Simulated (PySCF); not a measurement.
# C₄H₉FSi: runs on many settings

Which settings matter for C₄H₉FSi (`C[C@@H]1C[SiH2][C@H]1F`)?

Programs: PySCF 2.14.0, with density-fitted response routines of our own. Each step states its level of theory. These are calculated values for one molecule, in the gas phase or a continuum, unless marked as measured. Atoms are numbered from 0 throughout.

### 1 Starting geometry

15 atoms, charge 0, multiplicity 1; geometry from: GFN2-xTB.

Bonds of the start (Å): C0–C1 1.52, C1–C2 1.55, C2–Si3 1.91, Si3–C4 1.93, C4–F5 1.39, C4–C1 1.54, C0–H6 1.09, C0–H7 1.09, C0–H8 1.09, C1–H9 1.09, C2–H10 1.09, C2–H11 1.09, Si3–H12 1.46, Si3–H13 1.46, C4–H14 1.09.

### 2 Shielding tensors: PBE0/pcSseg-1

Job settings and geometry (Å):

```
{"job": {"kind": "nmr", "xc": "PBE0", "basis": "pcSseg-1"}, "charge": 0, "multiplicity": 1}
C     -1.833557    -0.287036    -0.150380
C     -0.486675     0.413960    -0.122752
C      0.542900    -0.118878    -1.147561
Si     1.943295    -0.088419     0.153810
C      0.328459     0.204367     1.168409
F      0.287383     1.298753     2.017320
H     -2.482652     0.101374     0.632126
H     -2.321583    -0.131876    -1.110902
H     -1.707069    -1.357775     0.003001
H     -0.632093     1.487938    -0.260822
H      0.278245    -1.120945    -1.482913
H      0.639299     0.502832    -2.034339
H      2.821430     1.074994     0.118540
H      2.655720    -1.332700     0.432760
H     -0.037517    -0.638598     1.761791
```

Method: GIAO PBE0/pcSseg-1 NMR shielding, non-relativistic, gas phase.

Run with:

```
$ OMP_NUM_THREADS=1 python probes_run.py task.json out
```

The driver reads the jobs from task.json and runs them one after another.

The program printed:

```text
coarse grid: 12640 points
cycle   1  E = -546.5938470600  dE =  5.242e-01  |g| = 5.354e-01  |ddm| = 3.334e+00
cycle   2  E = -546.5618193281  dE =  3.203e-02  |g| = 7.018e-01  |ddm| = 9.608e-01
cycle   3  E = -546.6528783687  dE = -9.106e-02  |g| = 4.762e-02  |ddm| = 5.561e-01
cycle   4  E = -546.6531178957  dE = -2.395e-04  |g| = 2.857e-02  |ddm| = 4.693e-02
cycle   5  E = -546.6532882435  dE = -1.703e-04  |g| = 5.521e-03  |ddm| = 2.753e-02
cycle   6  E = -546.6532946678  dE = -6.424e-06  |g| = 2.063e-03  |ddm| = 7.002e-03
final grid: 116712 points
cycle   7  E = -546.6964536752  dE = -3.251e-05  |g| = 9.518e-03  |ddm| = 2.607e-02
cycle   8  E = -546.6964307787  dE =  2.290e-05  |g| = 1.396e-02  |ddm| = 2.037e-02
cycle   9  E = -546.6964757303  dE = -4.495e-05  |g| = 9.191e-04  |ddm| = 1.207e-02
cycle  10  E = -546.6964758630  dE = -1.327e-07  |g| = 2.834e-04  |ddm| = 8.141e-04
cycle  11  E = -546.6964758766  dE = -1.362e-08  |g| = 4.915e-05  |ddm| = 2.457e-04
cycle  12  E = -546.6964758771  dE = -4.882e-10  |g| = 1.823e-05  |ddm| = 6.158e-05
converged SCF energy = -546.6964758771

GIAO shielding tensors (ppm)
atom      isotropic    diamagn.    paramagn.     s11        s22        s33       span
  0 C      161.050     246.028     -84.978    146.427    152.311    184.411     37.985
  1 C      143.809     251.250    -107.440    124.138    142.607    164.682     40.544
  2 C      176.432     252.221     -75.790    156.830    168.547    203.918     47.088
  3 Si     391.062     879.844    -488.782    358.980    386.473    427.733     68.754
  4 C       88.955     247.394    -158.439     50.840     76.643    139.381     88.541
  5 F      391.184     472.802     -81.619    318.379    385.172    470.000    151.621
  6 H       30.095      29.405       0.690     25.703     27.776     36.806     11.103
  7 H       30.389      29.380       1.009     26.072     27.927     37.169     11.097
  8 H       30.772      30.536       0.236     27.510     29.517     35.288      7.777
  9 H       28.905      32.704      -3.799     26.383     28.433     31.900      5.516
 10 H       31.171      31.667      -0.495     27.719     29.629     36.165      8.446
 11 H       30.161      30.762      -0.601     26.586     26.952     36.944     10.358
 12 H       27.042      28.938      -1.896     24.584     24.952     31.588      7.004
 13 H       27.030      28.723      -1.694     24.308     24.392     32.389      8.081
 14 H       26.923      31.085      -4.162     24.424     26.547     29.797      5.373
```

Run time: 20 s. Hardware: 1 thread of Arm Neoverse V2, shared host; peak memory 0.72 GiB.

The references, computed at this level on geometries of the same kind, shield at (ppm): 1H TMS 31.72, 13C TMS 186.9, 29Si TMS 349.2, 19F CFCl3 170.9. Their shielding less the atom's gives the shift. The references are single molecules in the gas phase, so shifts against H2O, NH3, PH3, H3PO4 or CFCl3 are not on the usual liquid scales and can be off by tens of ppm. Atoms listed in one row are averaged.

```tsv
atoms	environment	σ (ppm)	δ (ppm)	δ scaled to CDCl3
C4	sp3 CH bonded to F and Si	89.0	98.0	93.7
C1	sp3 CH in a ring	143.8	43.1	40.2
C0	methyl carbon	161.0	25.9	23.3
C2	sp3 CH2 bonded to Si	176.4	10.5	8.3
H14	hydrogen on an sp3 CH bonded to F and Si	26.92	4.79	4.63
H13	hydrogen on a silicon bonded to 2 C, in a 4-membered ring	27.03	4.69	–
H12	hydrogen on a silicon bonded to 2 C, in a 4-membered ring	27.04	4.68	–
H9	hydrogen on an sp3 CH in a ring	28.91	2.81	2.76
H11	hydrogen on an sp3 CH2 bonded to Si	30.16	1.56	1.57
H6, H7, H8	hydrogen on a methyl carbon	30.42	1.30	1.33
H10	hydrogen on an sp3 CH2 bonded to Si	31.17	0.55	0.62
Si3	silicon bonded to 2 C, 2 H, in a 4-membered ring	391.1	-41.9	–
F5	fluorine on an sp3 carbon	391.2	-220.2	–
```

The scaled column applies a straight-line fit of computed shieldings to shifts measured in CDCl3; 19F shifts take a fit of their own (root-mean-square error 0.16 ppm for H, 1.9 ppm for C).

Charges from the same density, by scheme (e):

```tsv
atoms	Mulliken	IAO	Hirshfeld	ESP fit
C0	-0.20	-0.42	-0.12	-0.56
C1	-0.35	-0.11	-0.03	0.40
C2	-0.46	-0.54	-0.16	-0.52
Si3	0.62	0.71	0.34	0.42
C4	0.01	-0.08	-0.03	-0.10
F5	-0.34	-0.33	-0.14	-0.25
```

Mayer bond orders: C0–C1 1.04, C1–C2 0.96, C2–Si3 0.95, Si3–C4 0.90, C4–F5 0.84, C4–C1 0.94.

Ring of atoms C1, C2, Si3, C4: NICS(0) -1.1, NICS(1) -1.6, NICS(1)zz 3.6 ppm (means of both faces; NICS(1) differs between them: -0.2 and -3.1). The ring holds saturated atoms, so no π current runs round it: these values come from its σ bonds, any local π bonds and neighbouring rings, and say nothing of aromaticity.

The fields below are evaluated on a grid from the run's orbitals.

Frontier orbitals at PBE0/pcSseg-1, with the share of their density that lies nearest to each atom:

```tsv
orbital	energy (eV)	lies on
HOMO	-7.63	C4 31 %; F5 20 %; Si3 17 %
LUMO	0.22	Si3 25 %; H12, H13 about 19 % each; C2, C4 about 8 % each
```

ELF in a plane through or near 6 of the atoms.

Ten even steps from '0' (0.00) to '9' (1.00):
```
0000000000000000000000000000
0000000000000000000000000000
0000000000000000000000000000
0000000000011100000000000000
0000000000244310000000000000
0000000000133200000110000000
0000000001234431005999300000
0000001136751252018999800000
0000134314995585448999600000
0000146325275675862775100000
0000145257154566861676200000
0000024201796674348999600000
0000001147862162007999700000
0000000024455773002898200000
0000000000123442000000000000
0000000000000110000000000000
0000000000000000000000000000
0000000000000000000000000000
0000000000000000000000000000
0000000000000000000000000000
```
The map spans 11.0 Å across and 9.6 Å up, centred on the molecule. Atoms in the plane (x, y in Å): C0 (1.9, 0.0), C2 (-0.4, -1.2), Si3 (-1.9, -0.1), C4 (-0.5, 1.1), H6 (2.4, 0.9), H7 (2.4, -0.9).

On the surface of density 0.002 e/bohr³ the electrostatic potential runs from -1.20 V near F5 to 1.14 V near Si3.

### 3 Excited states and response: PBE0/def2-SVPD

Settings changed since step 2:

```diff
@@ -1,2 +1,2 @@
-{"job": {"kind": "nmr", "xc": "PBE0", "basis": "pcSseg-1"}, "charge": 0, "multiplicity": 1}
+{"job": {"kind": "uv", "xc": "PBE0", "basis": "def2-SVPD", "nstates": 6, "ntriplets": 2}, "charge": 0, "multiplicity": 1}
 C     -1.833557    -0.287036    -0.150380
```

With the program's defaults for keys left out, this is: TDDFT PBE0/def2-SVPD, vertical, gas phase, core orbitals frozen in the response.

The program printed:

```text
coarse grid: 12640 points
cycle   1  E = -546.3459590817  dE =  4.749e-01  |g| = 4.930e-01  |ddm| = 5.159e+00
cycle   2  E = -546.3128238750  dE =  3.314e-02  |g| = 6.584e-01  |ddm| = 1.312e+00
cycle   3  E = -546.3999090523  dE = -8.709e-02  |g| = 5.343e-02  |ddm| = 6.873e-01
cycle   4  E = -546.4002390552  dE = -3.300e-04  |g| = 2.982e-02  |ddm| = 8.532e-02
cycle   5  E = -546.4004307988  dE = -1.917e-04  |g| = 5.851e-03  |ddm| = 4.516e-02
cycle   6  E = -546.4004383301  dE = -7.531e-06  |g| = 2.130e-03  |ddm| = 1.171e-02
final grid: 116712 points
cycle   7  E = -546.4740831255  dE = -3.160e-05  |g| = 9.550e-03  |ddm| = 1.164e-01
cycle   8  E = -546.4740588505  dE =  2.428e-05  |g| = 1.407e-02  |ddm| = 3.012e-02
cycle   9  E = -546.4741054801  dE = -4.663e-05  |g| = 9.201e-04  |ddm| = 1.767e-02
cycle  10  E = -546.4741056292  dE = -1.491e-07  |g| = 2.658e-04  |ddm| = 1.340e-03
cycle  11  E = -546.4741056432  dE = -1.409e-08  |g| = 5.122e-05  |ddm| = 4.642e-04
cycle  12  E = -546.4741056439  dE = -6.107e-10  |g| = 1.989e-05  |ddm| = 1.322e-04
converged SCF energy = -546.4741056439

Static polarisability (au): isotropic 73.744, principal 64.655 69.845 86.733

Singlet excitations
state   eV       nm        f      main configurations
  1   6.5279    189.9   0.03245   H->L 0.88
  2   7.0369    176.2   0.03632   H-1->L 0.69, H->L+2 0.14, H->L+1 0.12
  3   7.1264    174.0   0.03363   H->L+1 0.71, H-1->L 0.17
  4   7.2336    171.4   0.02492   H->L+2 0.68, H->L+1 0.13
  5   7.5511    164.2   0.00589   H-1->L+1 0.82, H-1->L+2 0.14
  6   7.7544    159.9   0.03829   H->L+3 0.70, H-2->L 0.13

Triplet excitations (Tamm-Dancoff, eV): 5.8561 6.4228
```

Run time: 33 s. Hardware: 1 thread of Arm Neoverse V2, shared host; peak memory 0.82 GiB.

Frontier orbitals and where they lie:

```tsv
orbital	eV	atoms
HOMO−3	-9.58	C1 18 %, C2 16 %, Si3 11 %
HOMO−2	-8.96	C1 20 %, C2 19 %, F5 16 %
HOMO−1	-8.24	C2 30 %, Si3 19 %, C1 11 %
HOMO	-7.70	C4 30 %, F5 21 %, Si3 20 %
LUMO	0.06	Si3 36 %, H13 12 %, H12 12 %
LUMO+1	0.63	Si3 28 %, C2 10 %, C0 9 %
LUMO+2	0.88	Si3 29 %, C4 14 %, H13 10 %
```

With each of the 6 states as a Gaussian band of 0.4 eV half-width at 1/e, the curve within the window shown has maxima at 174 nm (ε 4,000) L/(mol cm). Beyond the last state computed it falls off for lack of states. The curve at chosen wavelengths:

nm, ε (L/mol/cm) and a bar:
```
      154        956 ######
      156       1373 #########
      158       1768 ############
      161       2245 ################
      163       2517 ##################
      165       2813 ####################
      167       3159 #######################
      169       3527 ##########################
      172       3956 #############################
      174       4049 ##############################
      176       3951 #############################
      178       3694 ###########################
      180       3340 #########################
      183       2777 ####################
      185       2445 ##################
      187       2160 ###############
      189       1912 ##############
      191       1681 ############
      194       1343 #########
      196       1118 #######
      198        901 ######
      200        701 ####
      202        526 ###
      205        320 #
      207        220 #
      209        146
```

Leading natural transition orbitals of singlet state 6: the hole lies on C4 32 %; F5 17 %; Si3 17 %; the particle on H12, H13 about 28 % each; Si3 7 %; H7, H11 about 6 % each.

Leading natural transition orbitals of singlet state 1: the hole lies on C4 31 %; F5 17 %; Si3 15 %; the particle on H12, H13 about 18 % each; Si3 18 %; C2, C4 about 8 % each.

Further results of this job:

```tsv
property	computed
dipole moment (D)	1.97
polarisability (Å³)	10.93
HOMO–LUMO gap (eV)	7.76
−ε(HOMO) (eV)	7.70
```

### 4 NMR shieldings: PBE0/6-311+G(2d,p)

Settings changed since step 3:

```diff
@@ -1,2 +1,2 @@
-{"job": {"kind": "uv", "xc": "PBE0", "basis": "def2-SVPD", "nstates": 6, "ntriplets": 2}, "charge": 0, "multiplicity": 1}
+{"job": {"kind": "nmr", "xc": "PBE0", "basis": "6-311+G(2d,p)", "pop": true, "scf": {"level_shift": 0.9, "max_cycle": 60}}, "charge": 0, "multiplicity": 1}
 C     -1.833557    -0.287036    -0.150380
```

Level: GIAO PBE0/6-311+G(2d,p) NMR shielding, non-relativistic, gas phase.

The program printed:

```text
final grid: 116712 points
cycle   1  E = -546.6721600876  dE =  6.078e-01  |g| = 7.703e-01  |ddm| = 3.229e+00
cycle   2  E = -546.7963589557  dE = -1.242e-01  |g| = 3.562e-01  |ddm| = 7.369e-01
cycle   3  E = -546.8164232066  dE = -2.006e-02  |g| = 1.219e-01  |ddm| = 3.705e-01
cycle   4  E = -546.8207726956  dE = -4.349e-03  |g| = 5.111e-02  |ddm| = 1.824e-01
cycle   5  E = -546.8218963265  dE = -1.124e-03  |g| = 2.722e-02  |ddm| = 1.066e-01
cycle   6  E = -546.8222919233  dE = -3.956e-04  |g| = 1.624e-02  |ddm| = 7.736e-02
cycle   7  E = -546.8224456940  dE = -1.538e-04  |g| = 1.020e-02  |ddm| = 5.815e-02
cycle   8  E = -546.8225095781  dE = -6.388e-05  |g| = 6.609e-03  |ddm| = 4.137e-02
cycle   9  E = -546.8225376532  dE = -2.808e-05  |g| = 4.416e-03  |ddm| = 2.956e-02
cycle  10  E = -546.8225506151  dE = -1.296e-05  |g| = 2.971e-03  |ddm| = 2.031e-02
cycle  11  E = -546.8225566838  dE = -6.069e-06  |g| = 2.070e-03  |ddm| = 1.363e-02
cycle  12  E = -546.8225596334  dE = -2.950e-06  |g| = 1.451e-03  |ddm| = 9.067e-03
cycle  13  E = -546.8225610941  dE = -1.461e-06  |g| = 1.035e-03  |ddm| = 6.078e-03
cycle  14  E = -546.8225618322  dE = -7.381e-07  |g| = 7.384e-04  |ddm| = 4.156e-03
cycle  15  E = -546.8225622134  dE = -3.812e-07  |g| = 5.296e-04  |ddm| = 2.881e-03
cycle  16  E = -546.8225624107  dE = -1.973e-07  |g| = 3.842e-04  |ddm| = 2.044e-03
cycle  17  E = -546.8225625144  dE = -1.037e-07  |g| = 2.807e-04  |ddm| = 1.476e-03
cycle  18  E = -546.8225625697  dE = -5.528e-08  |g| = 2.058e-04  |ddm| = 1.084e-03
cycle  19  E = -546.8225625994  dE = -2.976e-08  |g| = 1.504e-04  |ddm| = 8.044e-04
cycle  20  E = -546.8225626154  dE = -1.595e-08  |g| = 1.116e-04  |ddm| = 5.997e-04
cycle  21  E = -546.8225626240  dE = -8.690e-09  |g| = 8.282e-05  |ddm| = 4.495e-04
cycle  22  E = -546.8225626288  dE = -4.765e-09  |g| = 6.176e-05  |ddm| = 3.368e-04
cycle  23  E = -546.8225626314  dE = -2.626e-09  |g| = 4.582e-05  |ddm| = 2.543e-04
cycle  24  E = -546.8225626329  dE = -1.444e-09  |g| = 3.448e-05  |ddm| = 1.898e-04
cycle  25  E = -546.8225626337  dE = -8.054e-10  |g| = 2.581e-05  |ddm| = 1.427e-04
level shift removed, Fock matrix diagonalised once more
converged SCF energy = -546.8225626337

GIAO shielding tensors (ppm)
atom      isotropic    diamagn.    paramagn.     s11        s22        s33       span
  0 C      164.414     243.575     -79.161    150.347    155.714    187.181     36.834
  1 C      145.262     233.720     -88.458    125.534    144.399    165.853     40.318
  2 C      178.285     244.424     -66.139    159.180    170.259    205.415     46.236
  3 Si     385.232     879.663    -494.431    352.866    382.850    419.978     67.112
  4 C       91.928     247.433    -155.505     53.329     79.396    143.059     89.730
  5 F      392.935     460.851     -67.917    323.801    386.008    468.996    145.195
  6 H       30.461      29.390       1.071     26.362     28.221     36.801     10.439
  7 H       30.776      29.391       1.385     26.694     28.510     37.124     10.430
  8 H       31.101      30.577       0.525     28.123     29.769     35.411      7.288
  9 H       29.107      28.526       0.581     26.691     28.860     31.769      5.078
 10 H       31.335      30.847       0.488     27.972     30.025     36.007      8.036
 11 H       30.407      29.988       0.419     26.997     27.448     36.778      9.781
 12 H       27.065      29.733      -2.669     24.669     25.175     31.350      6.681
 13 H       26.981      29.860      -2.878     24.320     24.512     32.111      7.791
 14 H       27.094      31.981      -4.887     24.750     26.380     30.154      5.404
```

Wall time 47 s (1 thread of Arm Neoverse V2, shared host); peak memory 0.84 GiB.

Despite a large level shift, the SCF converged in 25 cycles.

Key values: δ C4 97.0, C1 43.6, C0 24.5, C2 10.6, H13 4.99, H12 4.91 ppm.

### 5 NMR shieldings: PBE0/pcSseg-1 in acetone

Settings changed since step 4:

```diff
@@ -1,2 +1,2 @@
-{"job": {"kind": "nmr", "xc": "PBE0", "basis": "6-311+G(2d,p)", "pop": true, "scf": {"level_shift": 0.9, "max_cycle": 60}}, "charge": 0, "multiplicity": 1}
+{"job": {"kind": "nmr", "xc": "PBE0", "basis": "pcSseg-1", "solvent": "acetone", "pop": true, "grid": 4}, "charge": 0, "multiplicity": 1}
 C     -1.833557    -0.287036    -0.150380
```

With the program's defaults for keys left out, this is: GIAO PBE0/pcSseg-1 NMR shielding, non-relativistic, IEF-PCM acetone.

The program printed:

```text
coarse grid: 12640 points
cycle   1  E = -546.6012706244  dE =  5.172e-01  |g| = 5.260e-01  |ddm| = 3.333e+00
cycle   2  E = -546.5765258725  dE =  2.474e-02  |g| = 6.636e-01  |ddm| = 8.528e-01
cycle   3  E = -546.6569509682  dE = -8.043e-02  |g| = 4.353e-02  |ddm| = 4.786e-01
cycle   4  E = -546.6571481506  dE = -1.972e-04  |g| = 2.703e-02  |ddm| = 4.437e-02
cycle   5  E = -546.6573024812  dE = -1.543e-04  |g| = 4.397e-03  |ddm| = 2.417e-02
cycle   6  E = -546.6573062563  dE = -3.775e-06  |g| = 1.750e-03  |ddm| = 4.916e-03
final grid: 313560 points
cycle   7  E = -546.7004566719  dE = -3.395e-05  |g| = 9.061e-03  |ddm| = 2.587e-02
cycle   8  E = -546.7004392925  dE =  1.738e-05  |g| = 1.280e-02  |ddm| = 1.851e-02
cycle   9  E = -546.7004767377  dE = -3.745e-05  |g| = 8.751e-04  |ddm| = 1.044e-02
cycle  10  E = -546.7004768585  dE = -1.208e-07  |g| = 2.564e-04  |ddm| = 7.086e-04
cycle  11  E = -546.7004768694  dE = -1.087e-08  |g| = 4.577e-05  |ddm| = 1.976e-04
cycle  12  E = -546.7004768697  dE = -3.722e-10  |g| = 1.753e-05  |ddm| = 5.176e-05
converged SCF energy = -546.7004768697

GIAO shielding tensors (ppm)
atom      isotropic    diamagn.    paramagn.     s11        s22        s33       span
  0 C      161.866     246.225     -84.358    146.819    153.637    185.143     38.325
  1 C      143.733     251.056    -107.323    124.188    142.708    164.303     40.115
  2 C      176.976     252.341     -75.365    157.472    169.091    204.365     46.893
  3 Si     390.316     879.816    -489.500    359.227    385.557    426.163     66.936
  4 C       88.043     248.273    -160.230     48.686     74.635    140.808     92.123
  5 F      400.118     473.984     -73.866    330.348    392.852    477.155    146.806
  6 H       30.149      29.445       0.704     25.726     27.850     36.871     11.145
  7 H       30.366      29.353       1.013     26.016     27.904     37.177     11.161
  8 H       30.600      30.415       0.184     27.275     29.341     35.183      7.908
  9 H       28.862      32.676      -3.814     26.347     28.401     31.838      5.491
 10 H       31.004      31.529      -0.525     27.489     29.427     36.098      8.609
 11 H       30.081      30.643      -0.562     26.482     26.848     36.912     10.429
 12 H       27.067      28.981      -1.914     24.634     24.982     31.586      6.952
 13 H       27.012      28.687      -1.676     24.271     24.375     32.390      8.119
 14 H       26.697      31.026      -4.328     24.206     26.283     29.602      5.396
```

It took 28 s on 1 thread of Arm Neoverse V2, shared host; peak memory 0.82 GiB.

In short: δ C4 99.8, C1 44.1, C0 26.0, C2 10.9, H14 4.99, H13 4.68 ppm.

[end of part 1 of 2]
